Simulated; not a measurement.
# CH6OSi2: geometry optimisation

Aim: relax CH6OSi2 at this level.

Computed with an electronic-structure code. Level: RKS PBE0-D4/def2-SVP.

### 1 The system as given

10 atoms, charge 0, spin multiplicity 1.

Atoms are counted from 1 here; the program's logs count them from 0.

Bond lengths: C1–O2 1.451 Å, C1–Si4 1.951 Å, C1–H5 1.114 Å, C1–H6 1.114 Å, O2–Si3 1.715 Å, Si3–Si4 2.342 Å, Si3–H7 1.508 Å, Si3–H8 1.507 Å, Si4–H9 1.506 Å, Si4–H10 1.506 Å. Angles: O2–C1–Si4 101.7°, O2–C1–H5 110.3°, O2–C1–H6 110.2°, Si4–C1–H5 113.5°, Si4–C1–H6 113.8°, H5–C1–H6 107.4°, C1–O2–Si3 106.3°, O2–Si3–Si4 80.2°, O2–Si3–H7 112.7°, O2–Si3–H8 112.6°, Si4–Si3–H7 120.2°, Si4–Si3–H8 120.8°, H7–Si3–H8 107.6°, C1–Si4–Si3 71.9°, C1–Si4–H9 115.3°, C1–Si4–H10 115.7°, Si3–Si4–H9 120.0°, Si3–Si4–H10 120.5° and more.

Geometry (Å):

```
C    -0.8067    0.7077   -0.6501
O    -0.8281   -0.7117   -0.9505
Si    0.3668   -1.4329    0.0463
Si    0.5698    0.7981    0.7291
H    -0.5577    1.2931   -1.5644
H    -1.8110    1.0425   -0.3045
H     1.4700   -2.0859   -0.7471
H    -0.2052   -2.4742    0.9738
H     0.0885    1.2151    2.0941
H     1.7968    1.5972    0.3763
```

### 2 Relaxation

Input file input.yaml:

```yaml
crystal:
  periodic: [false, false, false]
  atoms:
    - { symbol: C, position_ang: [-0.806696, 0.70767, -0.650067] }
    - { symbol: O, position_ang: [-0.828115, -0.711712, -0.950547] }
    - { symbol: Si, position_ang: [0.366773, -1.432947, 0.046312] }
    - { symbol: Si, position_ang: [0.569842, 0.798123, 0.729112] }
    - { symbol: H, position_ang: [-0.557735, 1.29306, -1.564367] }
    - { symbol: H, position_ang: [-1.811014, 1.042473, -0.304496] }
    - { symbol: H, position_ang: [1.469985, -2.085939, -0.747113] }
    - { symbol: H, position_ang: [-0.205235, -2.474172, 0.973772] }
    - { symbol: H, position_ang: [0.088484, 1.215102, 2.09412] }
    - { symbol: H, position_ang: [1.796812, 1.597243, 0.376275] }
basis:
  gaussian: { orbitals: def2-SVP }
hamiltonian:
  xc: pbe0
  dispersion: d4
output:
  forces: true
relax:
  f_tol: 0.003
  max_steps: 120
```

Started as:

```sh
$ dft run input.yaml --threads 1 --pin off --max-ram 2560MiB --backend cpu --events-out ev --progress --plain --runs-dir out
```

What it wrote:

```text
Warning: RAYON_NUM_THREADS=1 ignored (pool sized by the plan → 1); use --threads N
The last accepted step is kept in <dir> (removed where the run ends without a failure and the disk answers)
Engine: dft, x86_64-unknown-linux-gnu
Functional definition: PBE0
  parameter a = 0.25
  parameter kappa = 0.804
  parameter beta = 0.06672455060314922
  exchange = (1 - a)*pbe_x(kappa = kappa, mu = beta*pi^2/3) + a*exact_x
  correlation = pbe_c(beta = beta)
978 factors; integrals over basis functions are off by at most 3.7e-4 eV
mean field evaluation 1: about -18915.3291 eV, gradient 4.2e1 eV
mean field evaluation 2: about -18906.9461 eV, gradient 7.6e1 eV
mean field evaluation 4: about -18919.0787 eV, gradient 4.3e0 eV
mean field evaluation 8: about -18919.1307 eV, gradient 3.6e-2 eV
mean field evaluation 16: about -18919.1307 eV, gradient 3.6e-5 eV
mean field -18919.13069745 eV, -695.2652292840 hartree, gradient 3.6e-5 eV, S^2 0.000000; 0 other end points of the search recorded, 0 dependent functions left out
the calculation of the forces begins
reference -18919.13072509 eV, -695.2652302995 hartree; 24, 24 occupied and 70, 70 virtual orbitals, 978 factors
relax step   1: F+E_penalty+E_count = -18919.31656623 eV  Δ(F+E_penalty+E_count) = +0.000e0 eV  max|allowed force component| = 4.173e-1 eV/Å  Δτ_max = 0.0000 Å  (24 SCF iters, accepted)
these checks for a lower state are left out or cut short: starts, cluster_reference, orbital_swaps, neighbouring_geometries, increment
978 factors; integrals over basis functions are off by at most 3.6e-4 eV
mean field -18919.14709584 eV, -695.2658319138 hartree, gradient 6.2e-5 eV, S^2 0.000000; 0 other end points of the search recorded, 0 dependent functions left out
the calculation of the forces begins
reference -18919.14712339 eV, -695.2658329261 hartree; 24, 24 occupied and 70, 70 virtual orbitals, 978 factors
relax step   2: F+E_penalty+E_count = -18919.33347847 eV  Δ(F+E_penalty+E_count) = -1.691e-2 eV  max|allowed force component| = 2.161e-1 eV/Å  Δτ_max = 0.0162 Å  (24 SCF iters, accepted)
these checks for a lower state are left out or cut short: starts, cluster_reference, orbital_swaps, neighbouring_geometries, increment
978 factors; integrals over basis functions are off by at most 3.6e-4 eV
mean field -18919.14991030 eV, -695.2659353430 hartree, gradient 5.9e-5 eV, S^2 0.000000; 0 other end points of the search recorded, 0 dependent functions left out
the calculation of the forces begins
reference -18919.14993781 eV, -695.2659363541 hartree; 24, 24 occupied and 70, 70 virtual orbitals, 978 factors
relax step   3: F+E_penalty+E_count = -18919.33648508 eV  Δ(F+E_penalty+E_count) = -3.007e-3 eV  max|allowed force component| = 4.076e-2 eV/Å  Δτ_max = 0.0082 Å  (25 SCF iters, accepted)
these checks for a lower state are left out or cut short: starts, cluster_reference, orbital_swaps, neighbouring_geometries, increment
978 factors; integrals over basis functions are off by at most 3.6e-4 eV
mean field evaluation 32: about -18919.1500 eV, gradient 9.2e-6 eV
mean field -18919.15002980 eV, -695.2659397348 hartree, gradient 9.2e-6 eV, S^2 0.000000; 0 other end points of the search recorded, 0 dependent functions left out
the calculation of the forces begins
reference -18919.15005732 eV, -695.2659407459 hartree; 24, 24 occupied and 70, 70 virtual orbitals, 978 factors
relax step   4: F+E_penalty+E_count = -18919.33660098 eV  Δ(F+E_penalty+E_count) = -1.159e-4 eV  max|allowed force component| = 9.430e-3 eV/Å  Δτ_max = 0.0025 Å  (22 SCF iters, accepted)
these checks for a lower state are left out or cut short: starts, cluster_reference, orbital_swaps, neighbouring_geometries, increment
978 factors; integrals over basis functions are off by at most 3.6e-4 eV
mean field -18919.15006190 eV, -695.2659409144 hartree, gradient 6.0e-5 eV, S^2 0.000000; 0 other end points of the search recorded, 0 dependent functions left out
the calculation of the forces begins
reference -18919.15008942 eV, -695.2659419256 hartree; 24, 24 occupied and 70, 70 virtual orbitals, 978 factors
relax step   5: F+E_penalty+E_count = -18919.33661672 eV  Δ(F+E_penalty+E_count) = -1.574e-5 eV  max|allowed force component| = 4.056e-3 eV/Å  Δτ_max = 0.0017 Å  (19 SCF iters, accepted)
these checks for a lower state are left out or cut short: starts, cluster_reference, orbital_swaps, neighbouring_geometries, increment
978 factors; integrals over basis functions are off by at most 3.6e-4 eV
mean field -18919.15008371 eV, -695.2659417158 hartree, gradient 1.9e-5 eV, S^2 0.000000; 0 other end points of the search recorded, 0 dependent functions left out
the calculation of the forces begins
reference -18919.15011122 eV, -695.2659427270 hartree; 24, 24 occupied and 70, 70 virtual orbitals, 978 factors
relax step   6: F+E_penalty+E_count = -18919.33663731 eV  Δ(F+E_penalty+E_count) = -2.060e-5 eV  max|allowed force component| = 6.732e-4 eV/Å  Δτ_max = 0.0063 Å  (21 SCF iters, accepted)
these checks for a lower state are left out or cut short: starts, cluster_reference, orbital_swaps, neighbouring_geometries, increment
978 factors; integrals over basis functions are off by at most 3.6e-4 eV
mean field -18919.15009047 eV, -695.2659419642 hartree, gradient 2.3e-5 eV, S^2 0.000000; 0 other end points of the search recorded, 0 dependent functions left out
the calculation of the forces begins
reference -18919.15011799 eV, -695.2659429754 hartree; 24, 24 occupied and 70, 70 virtual orbitals, 978 factors
relax step   7: F+E_penalty+E_count = -18919.33664457 eV  Δ(F+E_penalty+E_count) = -7.260e-6 eV  max|allowed force component| = 1.433e-3 eV/Å  Δτ_max = 0.0072 Å  (21 SCF iters, accepted)
978 factors; integrals over basis functions are off by at most 3.6e-4 eV
mean field evaluation 64: about -18919.1501 eV, gradient 3.6e-5 eV
mean field -18919.15009047 eV, -695.2659419642 hartree, gradient 2.3e-5 eV, S^2 0.000000; 1 other end points of the search recorded, 0 dependent functions left out
the calculation of the forces begins
reference -18919.15011799 eV, -695.2659429754 hartree; 24, 24 occupied and 70, 70 virtual orbitals, 978 factors
Total energy: -18919.33667209 eV, -695.2727987123 hartree
Atom 0 at    -0.800374     0.702276    -0.644185 Å, force     0.001433     0.000711     0.000616 eV/Å
Atom 1 at    -0.800753    -0.699236    -0.950288 Å, force     0.000870    -0.000897     0.001042 eV/Å
Atom 2 at     0.365237    -1.426727     0.043092 Å, force    -0.001145     0.001150    -0.001133 eV/Å
Atom 3 at     0.566873     0.794258     0.726104 Å, force    -0.001348     0.000291    -0.000304 eV/Å
Atom 4 at    -0.564268     1.291386    -1.547709 Å, force    -0.000556    -0.000150    -0.000389 eV/Å
Atom 5 at    -1.799628     1.018612    -0.296921 Å, force    -0.000003    -0.000347    -0.000376 eV/Å
Atom 6 at     1.460224    -2.080701    -0.736546 Å, force    -0.000017    -0.000480    -0.000121 eV/Å
Atom 7 at    -0.218230    -2.451100     0.962213 Å, force     0.000247    -0.000042     0.000036 eV/Å
Atom 8 at     0.091288     1.213548     2.079908 Å, force     0.000360    -0.000018     0.000459 eV/Å
Atom 9 at     1.782732     1.586585     0.367332 Å, force     0.000158    -0.000218     0.000170 eV/Å
Dipole moment:     0.140191     0.196824     0.181432 e Å
```

Wall time 33 s (1 thread of AMD EPYC 7R43 (Zen 3), shared host); peak memory 0.2 GiB.

Relaxation path:

```tsv
step	energy from step 1 (eV)	largest force component (eV/Å)
1	0.0000	0.4173
2	-0.0169	0.2161
3	-0.0199	0.0408
4	-0.0200	0.0094
5	-0.0201	0.0041
6	-0.0201	0.0007
7	-0.0201	0.0014
```

Bonds that changed most:

```tsv
bond	before (Å)	after (Å)	change (Å)
O2–Si3	1.715	1.696	-0.019
C1–O2	1.451	1.435	-0.016
Si3–H7	1.508	1.495	-0.013
C1–Si4	1.951	1.938	-0.013
Si3–H8	1.507	1.495	-0.012
Si4–H9	1.506	1.495	-0.011
Si4–H10	1.506	1.495	-0.011
C1–H5	1.114	1.104	-0.010
```

### 3 Results

| quantity | value |
| --- | --- |
| energy gained | 0.0201 eV |
| root mean square move | 0.020 Å |
| dipole moment | 1.45 D |

**Reading.** Bond lengths: C1–O2 1.435 Å, C1–Si4 1.938 Å, C1–H5 1.104 Å, C1–H6 1.104 Å, O2–Si3 1.696 Å, Si3–Si4 2.332 Å, Si3–H7 1.495 Å, Si3–H8 1.495 Å, Si4–H9 1.495 Å, Si4–H10 1.495 Å. Angles: O2–C1–Si4 101.4°, O2–C1–H5 110.3°, O2–C1–H6 110.3°, Si4–C1–H5 113.7°, Si4–C1–H6 113.7°, H5–C1–H6 107.3°, C1–O2–Si3 107.1°, O2–Si3–Si4 79.8°, O2–Si3–H7 112.7°, O2–Si3–H8 112.7°, Si4–Si3–H7 120.4°, Si4–Si3–H8 120.4°, H7–Si3–H8 107.9°, C1–Si4–Si3 71.7°, C1–Si4–H9 115.4°, C1–Si4–H10 115.4°, Si3–Si4–H9 120.3°, Si3–Si4–H10 120.3° and more. No frequencies were computed here.
